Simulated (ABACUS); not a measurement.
# Hf2Pd2Se2Br2O3 (Cm) in ABACUS: a series of runs

Runs on Hf2Pd2Se2Br2O3. Level: PBE. Tasks: equation of state.

Program: ABACUS 3.10.1. These are calculated values, not measurements. Logs are shortened: lines on timing, memory, paths and dates and some standing lists are left out, and cuts for length are marked.

### 1 The crystal as given

Symmetry: Cm, No. 8, monoclinic system. Conventional cell: a = 15.354 Å, b = 3.419 Å, c = 13.208 Å, α = 90.00°, β = 107.63°, γ = 90.00°. Hf (site symmetry m) is surrounded by 3 O at 1.97 to 2.13 Å. Hf (site symmetry m) has 3 O at 1.87 to 2.09 Å as nearest neighbours. Pd (site symmetry m) is surrounded by 2 O at 2.23 Å and 2 Se at 2.41 Å. Pd (site symmetry m) is surrounded by 4 Se at 2.42 to 2.60 Å. Se (site symmetry m) has 2 Pd at 2.42 Å and 1 Hf at 2.76 Å as nearest neighbours. Around Se (site symmetry m) lie 4 Pd at 2.41 to 2.60 Å. Br (site symmetry m) is surrounded by 3 Hf at 2.82 to 3.06 Å and 3 O at 3.21 to 3.22 Å. Around Br (site symmetry m) lie 2 Hf at 2.73 Å.

The cell was built by a generator and needn't be a form met in nature.

### 2 Equation of state, PBE, spin-orbit coupling, no magnetisation, 28.24 Å³/atom (volume scaled by 0.94)

Contents of run_abacus.py:

```python
"""ABACUS run from a structure file: ASE reads it, the script writes STRU, KPT and INPUT."""
import re
import subprocess
import spglib
from ase import Atoms
from ase.io import read
from ase.units import Bohr

atoms = read("Hf2Pd2Se2Br2O3.cif")
cell, frac, numbers = spglib.standardize_cell((atoms.cell[:], atoms.get_scaled_positions(), atoms.numbers), to_primitive=True, symprec=1e-4)
atoms = Atoms(numbers=numbers, cell=cell, scaled_positions=frac, pbc=True)  # the primitive cell
atoms = atoms[(-atoms.numbers).argsort(kind="stable")]  # ABACUS lists atoms element by element
pseudo = {'Hf': 'Hf.upf', 'Pd': 'Pd.upf', 'Br': 'Br.upf', 'Se': 'Se.upf', 'O': 'O.upf'}
orbital = {'Hf': 'Hf_confined-atom_8au_3s2p2d2f.orb', 'Pd': 'Pd_confined-atom_7au_3s2p2d1f.orb', 'Br': 'Br_confined-atom_7au_2s2p2d.orb', 'Se': 'Se_confined-atom_7au_3s3p2d.orb', 'O': 'O_confined-atom_6au_2s2p1d.orb'}
magmoms = None
kmesh = [4, 4, 1]
params = {
    'suffix': 'Hf2Pd2Se2Br2O3',
    'calculation': 'scf',
    'basis_type': 'lcao',
    'pseudo_dir': './',
    'orbital_dir': './',
    'symmetry': 0,
    'dft_functional': 'pbe',
    'ecutwfc': 132,
    'pseudo_rcut': 7,
    'nspin': 4,
    'nbands': 226,
    'ks_solver': 'genelpa',
    'smearing_method': 'fd',
    'smearing_sigma': 0.00367493,
    'scf_thr': 1e-07,
    'scf_nmax': 100,
    'mixing_type': 'broyden',
    'mixing_beta': 0.4,
    'cal_force': 1,
    'cal_stress': 1,
    'noncolin': 0,
    'lspinorb': 1,
    'out_mul': 1,
}

symbols = atoms.get_chemical_symbols()
elements = list(dict.fromkeys(symbols))
lines = ["ATOMIC_SPECIES"] + [f"{e} {atoms.get_masses()[symbols.index(e)]:.4f} {pseudo[e]}" for e in elements]
if orbital:
    lines += ["", "NUMERICAL_ORBITAL"] + [orbital[e] for e in elements]
lines += ["", "LATTICE_CONSTANT", f"{1 / Bohr:.10f}", "", "LATTICE_VECTORS"]
lines += [" ".join(f"{x:.10f}" for x in v) for v in atoms.cell]
lines += ["", "ATOMIC_POSITIONS", "Direct"]
for e in elements:
    lines += ["", e, "0.0", str(symbols.count(e))]
    for i, p in enumerate(atoms.get_scaled_positions(wrap=False)):
        if symbols[i] == e:
            mag = "" if magmoms is None else " mag " + " ".join(str(x) for x in (magmoms[i] if isinstance(magmoms[i], list) else [magmoms[i]]))
            lines.append(" ".join(f"{x:.10f}" for x in p) + " 1 1 1" + mag)
open("STRU", "w").write("\n".join(lines) + "\n")
open("KPT", "w").write("K_POINTS\n0\nGamma\n%d %d %d 0 0 0\n" % tuple(kmesh))
open("INPUT", "w").write("INPUT_PARAMETERS\n" + "".join(f"{k:<20s}{v}\n" for k, v in params.items()))

done = subprocess.run(['mpirun', '-np', '8', 'abacus'])
if done.returncode:
    raise SystemExit(done.returncode)
log = open("OUT.Hf2Pd2Se2Br2O3/running_scf.log").read()
print("final energy (eV):", re.findall(r"FINAL_ETOT_IS (\S+)", log))
```

Contents of Hf2Pd2Se2Br2O3.cif:

```cif
data_Hf2Pd2Se2Br2O3
_cell_length_a 15.04101075
_cell_length_b 3.34961633
_cell_length_c 12.93800737
_cell_angle_alpha 90.00000000
_cell_angle_beta 107.62649592
_cell_angle_gamma 90.00000000
_space_group_name_H-M_alt 'Cm'
_space_group_name_Hall 'C -2y'
_space_group_IT_number 8
loop_
_space_group_symop_operation_xyz
'x,y,z'
'x,-y,z'
'x+1/2,y+1/2,z'
'x+1/2,-y+1/2,z'
loop_
_atom_site_label
_atom_site_type_symbol
_atom_site_symmetry_multiplicity
_atom_site_Wyckoff_symbol
_atom_site_fract_x
_atom_site_fract_y
_atom_site_fract_z
_atom_site_occupancy
Hf1 Hf 2 a 0.0548600000 0.0000000000 0.9385600000 1
Hf2 Hf 2 a 0.3937200000 0.0000000000 0.7169100000 1
Pd1 Pd 2 a 0.3208000000 0.5000000000 0.4903600000 1
Pd2 Pd 2 a 0.1771400000 0.5000000000 0.2569300000 1
Se1 Se 2 a 0.0776800000 0.0000000000 0.1543400000 1
Se2 Se 2 a 0.2100900000 0.0000000000 0.4120000000 1
Br1 Br 2 a 0.4135500000 0.0000000000 0.9548000000 1
Br2 Br 2 a 0.2539600000 0.5000000000 0.7134900000 1
O1 O 2 a 0.4029900000 0.0000000000 0.5787300000 1
O2 O 2 a 0.1144600000 0.5000000000 0.9269800000 1
O3 O 2 a 0.4690600000 0.5000000000 0.7783100000 1
```

Potentials or basis: PseudoDojo NC FR 0.4 PBE stringent, DZP LCAO (the cutoffs set its grid).

The run is started by

```
OMP_NUM_THREADS=1 python run_abacus.py > log
```

running log:

```text
ABACUS v3.10.1

               Atomic-orbital Based Ab-initio Computation at UStc

 ------------------------------------------------------------------------------------

 READING GENERAL INFORMATION
                           global_out_dir = OUT.Hf2Pd2Se2Br2O3/
                           global_in_card = INPUT
                               pseudo_dir = ./
                              orbital_dir = ./
                                    DSIZE = 8
                                    GSIZE = 1

 READING UNITCELL INFORMATION
                                    ntype = 5
                  lattice constant (Bohr) = 1.88973
              lattice constant (Angstrom) = 1

 READING ATOM TYPE 1
                               atom label = Hf
                      L=0, number of zeta = 3
                      L=1, number of zeta = 2
                      L=2, number of zeta = 2
                      L=3, number of zeta = 2
             number of atom for this type = 2
               magnetization of element 1 = [ 0, 0, 0 ]

 READING ATOM TYPE 2
                               atom label = Pd
                      L=0, number of zeta = 3
                      L=1, number of zeta = 2
                      L=2, number of zeta = 2
                      L=3, number of zeta = 1
             number of atom for this type = 2
               magnetization of element 2 = [ 0, 0, 0 ]

 READING ATOM TYPE 3
                               atom label = Br
                      L=0, number of zeta = 2
                      L=1, number of zeta = 2
                      L=2, number of zeta = 2
             number of atom for this type = 2
               magnetization of element 3 = [ 0, 0, 0 ]

 READING ATOM TYPE 4
                               atom label = Se
[... 570 lines left out ...]
 final etot is -49958.94422 eV
 EFERMI = 6.4040094113 eV

 STATE ENERGY(eV) AND OCCUPATIONS    NSPIN == 4
 1/16 kpoint (Cartesian) = 0.0000 0.0000 0.0000 (6711 pws)
       1       -202.072      0.0625000
       2       -202.072      0.0625000
       3       -201.501      0.0625000
       4       -201.501      0.0625000
       5       -145.524      0.0625000
       6       -145.524      0.0625000
[... 1358 lines left out ...]
     225        14.0796    1.33873e-68
     226        14.1090    7.43488e-69

[... levels at 10 further k points ...]

-------------------------------------------------------------------------------------------
       Total Magnetism (uB)                    x                    y                    z
-------------------------------------------------------------------------------------------
                        Hf1         0.0000000000         0.0000000000         0.0000000000
                        Hf2         0.0000000000         0.0000000000         0.0000000000
                        Pd1         0.0000000000         0.0000000000         0.0000000000
                        Pd2         0.0000000000         0.0000000000         0.0000000000
                        Br1         0.0000000000         0.0000000000         0.0000000000
                        Br2         0.0000000000         0.0000000000         0.0000000000
                        Se1         0.0000000000         0.0000000000         0.0000000000
                        Se2         0.0000000000         0.0000000000         0.0000000000
                         O1         0.0000000000         0.0000000000         0.0000000000
                         O2         0.0000000000         0.0000000000         0.0000000000
                         O3         0.0000000000         0.0000000000         0.0000000000
-------------------------------------------------------------------------------------------

-------------------------------------------------------------------------------------------
       Total Magnetism (uB)       Magnitude (uB)       Polar (degree)     Azimuth (degree)
-------------------------------------------------------------------------------------------
                        Hf1         0.0000000000                 -nan         0.0000000000
                        Hf2         0.0000000000                 -nan         0.0000000000
                        Pd1         0.0000000000                 -nan         0.0000000000
                        Pd2         0.0000000000                 -nan         0.0000000000
                        Br1         0.0000000000                 -nan         0.0000000000
                        Br2         0.0000000000                 -nan         0.0000000000
                        Se1         0.0000000000                 -nan         0.0000000000
                        Se2         0.0000000000                 -nan         0.0000000000
                         O1         0.0000000000                 -nan         0.0000000000
                         O2         0.0000000000                 -nan         0.0000000000
                         O3         0.0000000000                 -nan         0.0000000000
-------------------------------------------------------------------------------------------

 correction force for each atom along direction 1 is 9.76244e-06
 correction force for each atom along direction 2 is 2.07596e-14
 correction force for each atom along direction 3 is -1.78134e-06
------------------------------------------------------------------------------------------
 TOTAL-FORCE (eV/Angstrom)
------------------------------------------------------------------------------------------
                       Hf1        -0.4609032223         0.0000000000         0.6519137385
                       Hf2        -0.7255656457         0.0000000000         0.8949894378
                       Pd1         0.6517594091         0.0000000000         0.2831869295
                       Pd2         0.8849674505         0.0000000000         0.1990758406
                       Br1        -0.6163213238         0.0000000000         0.1952219589
                       Br2        -0.7510180239         0.0000000000        -0.0131414664
                       Se1        -0.9088798726         0.0000000000        -0.4805979423
                       Se2        -1.0363854288         0.0000000000        -0.0596073958
                        O1         1.0309744610         0.0000000000        -1.2115778773
                        O2         1.3482667839         0.0000000000        -0.2357987148
                        O3         0.5831054127         0.0000000000        -0.2236645087
------------------------------------------------------------------------------------------

----------------------------------------------------------------
 TOTAL-STRESS (KBAR)
----------------------------------------------------------------
        40.4794436030        -0.0000000001         8.5243217827
        -0.0000000001        77.4978660091         0.0000000000
         8.5243217827         0.0000000000        52.1150607951
----------------------------------------------------------------
 TOTAL-PRESSURE: 56.697457 KBAR

 --------------------------------------------
 !FINAL_ETOT_IS -49958.9442197879689047 eV
 --------------------------------------------
```

Run time: 2.6 min. Hardware: 8 MPI ranks of Intel Xeon 6975P-C (Granite Rapids), shared host; peak memory 4.8 GiB.

What came out:

| Quantity | Value |
| --- | --- |
| Free energy | -49958.9442 eV |
| Pressure | 5.7 GPa |
| Largest force | 1.591 eV/Å |
| Band gap on the k mesh | 0.88 eV, direct |
| Mulliken charges | Hf +1.25, +1.24; Pd +0.47, +0.34; Br -0.30, -0.29; Se -0.32, -0.28; O -0.64, -0.71, -0.77 e |

Caveat: the k mesh is coarse (spacing up to 0.51 Å⁻¹), so the values aren't converged; the atomic orbitals were generated for these runs and aren't a published set; Mulliken charges move with the basis; this set's palladium file may shift the pressure by some GPa; an odd mesh through Γ misses points on the zone boundary, where band edges often lie; the basis of atomic orbitals isn't converged, which shifts pressures, moduli and gaps; forces of over 1 eV/Å show positions far from the minimum, so gaps and moduli don't describe the material at rest.

### 3 Equation of state, PBE, spin-orbit coupling, no magnetisation, 29.44 Å³/atom (volume scaled by 0.98)

run_abacus.py is that of step 2.

Edit Hf2Pd2Se2Br2O3.cif of step 2 so:

```diff
@@ -1,5 +1,5 @@
 data_Hf2Pd2Se2Br2O3
-_cell_length_a 15.04101075
-_cell_length_b 3.34961633
-_cell_length_c 12.93800737
+_cell_length_a 15.25140179
+_cell_length_b 3.39647018
+_cell_length_c 13.11898196
 _cell_angle_alpha 90.00000000
```

Potentials or basis: PseudoDojo NC FR 0.4 PBE stringent, DZP LCAO (the cutoffs set its grid).

The run is started by

```
OMP_NUM_THREADS=1 python run_abacus.py > log
```

It took 2.6 min on 8 MPI ranks of Intel Xeon 6975P-C (Granite Rapids), shared host; peak memory 4.9 GiB.

It converged, with:

- Free energy: -49959.2639 eV
- Pressure: 2.2 GPa
- Largest force: 0.667 eV/Å
- Band gap on the k mesh: 0.84 eV, direct
- Mulliken charges: Hf +1.26, +1.25; Pd +0.47, +0.34; Br -0.30, -0.29; Se -0.32, -0.28; O -0.65, -0.71, -0.77 e

Caveat: the k mesh is coarse (spacing up to 0.50 Å⁻¹), so the values aren't converged; the atomic orbitals were generated for these runs and aren't a published set; Mulliken charges move with the basis; this set's palladium file may shift the pressure by some GPa; an odd mesh through Γ misses points on the zone boundary, where band edges often lie; the basis of atomic orbitals isn't converged, which shifts pressures, moduli and gaps.

### 4 Equation of state, PBE, spin-orbit coupling, no magnetisation, 30.64 Å³/atom (volume scaled by 1.02)

run_abacus.py is that of step 3.

Edit Hf2Pd2Se2Br2O3.cif of step 3 so:

```diff
@@ -1,5 +1,5 @@
 data_Hf2Pd2Se2Br2O3
-_cell_length_a 15.25140179
-_cell_length_b 3.39647018
-_cell_length_c 13.11898196
+_cell_length_a 15.45614302
+_cell_length_b 3.44206583
+_cell_length_c 13.29509670
 _cell_angle_alpha 90.00000000
```

The run is started by

```
OMP_NUM_THREADS=1 python run_abacus.py > log
```

Run time: 3 min. Hardware: 8 MPI ranks of Intel Xeon 6975P-C (Granite Rapids), shared host; peak memory 5.5 GiB.

The run converged. Its results:

```
Free energy            : -49959.3263 eV
Pressure               : -0.6 GPa
Largest force          : 0.309 eV/Å
Band gap on the k mesh : 0.79 eV, direct
Mulliken charges       : Hf +1.28, +1.26; Pd +0.48, +0.34; Br -0.31, -0.29; Se -0.33, -0.28; O -0.65, -0.71, -0.78 e
```

Caveat: the k mesh is coarse (spacing up to 0.50 Å⁻¹), so the values aren't converged; the atomic orbitals were generated for these runs and aren't a published set; Mulliken charges move with the basis; this set's palladium file may shift the pressure by some GPa; an odd mesh through Γ misses points on the zone boundary, where band edges often lie; the basis of atomic orbitals isn't converged, which shifts pressures, moduli and gaps.

### 5 Equation of state, PBE, spin-orbit coupling, no magnetisation, 31.84 Å³/atom (volume scaled by 1.06)

run_abacus.py is that of step 4.

Edit Hf2Pd2Se2Br2O3.cif of step 4 so:

```diff
@@ -1,5 +1,5 @@
 data_Hf2Pd2Se2Br2O3
-_cell_length_a 15.45614302
-_cell_length_b 3.44206583
-_cell_length_c 13.29509670
+_cell_length_a 15.65559913
+_cell_length_b 3.48648448
+_cell_length_c 13.46666525
 _cell_angle_alpha 90.00000000
```

The run is started by

```
OMP_NUM_THREADS=1 python run_abacus.py > log
```

Wall time 2.9 min (8 MPI ranks of Intel Xeon 6975P-C (Granite Rapids), shared host); peak memory 5.5 GiB.

It converged, with:

* Free energy: -49959.1805 eV
* Pressure: -2.9 GPa
* Largest force: 0.830 eV/Å
* Band gap on the k mesh: 0.75 eV, direct
* Mulliken charges: Hf +1.29, +1.28; Pd +0.48, +0.34; Br -0.31, -0.30; Se -0.33, -0.28; O -0.66, -0.72, -0.79 e

Caveat: the k mesh is coarse (spacing up to 0.49 Å⁻¹), so the values aren't converged; the atomic orbitals were generated for these runs and aren't a published set; Mulliken charges move with the basis; this set's palladium file may shift the pressure by some GPa; an odd mesh through Γ misses points on the zone boundary, where band edges often lie; the basis of atomic orbitals isn't converged, which shifts pressures, moduli and gaps.

### 6 Equation of state, PBE, spin-orbit coupling, no magnetisation

Potentials or basis: PseudoDojo NC FR 0.4 PBE stringent, DZP LCAO (the cutoffs set its grid).

This step only gathers the single runs of the series.

What came out:

| Property | Result |
| --- | --- |
| Equilibrium volume | 30.36 Å³/atom |
| Bulk modulus at fixed shape and positions | 67 GPa |
| Pressure derivative of the bulk modulus | 4.3 (rough: it moves with the points fitted) |

Energy against volume, from the lowest point:
| volume (Å³/atom) | energy (meV/atom) |
| --- | --- |
| 28.238 | 34.74 |
| 29.440 | 5.68 |
| 30.641 | 0.00 |
| 31.843 | 13.25 |

Caveat: the k mesh is coarse (spacing up to 0.50 Å⁻¹), so the values aren't converged; the atomic orbitals were generated for these runs and aren't a published set; this set's palladium file may shift the pressure by some GPa; the cell was scaled at fixed shape and fractional positions, which overstates the stiffness of a crystal with free parameters, most of all of layers and chains; the basis of atomic orbitals isn't converged, which shifts pressures, moduli and gaps.
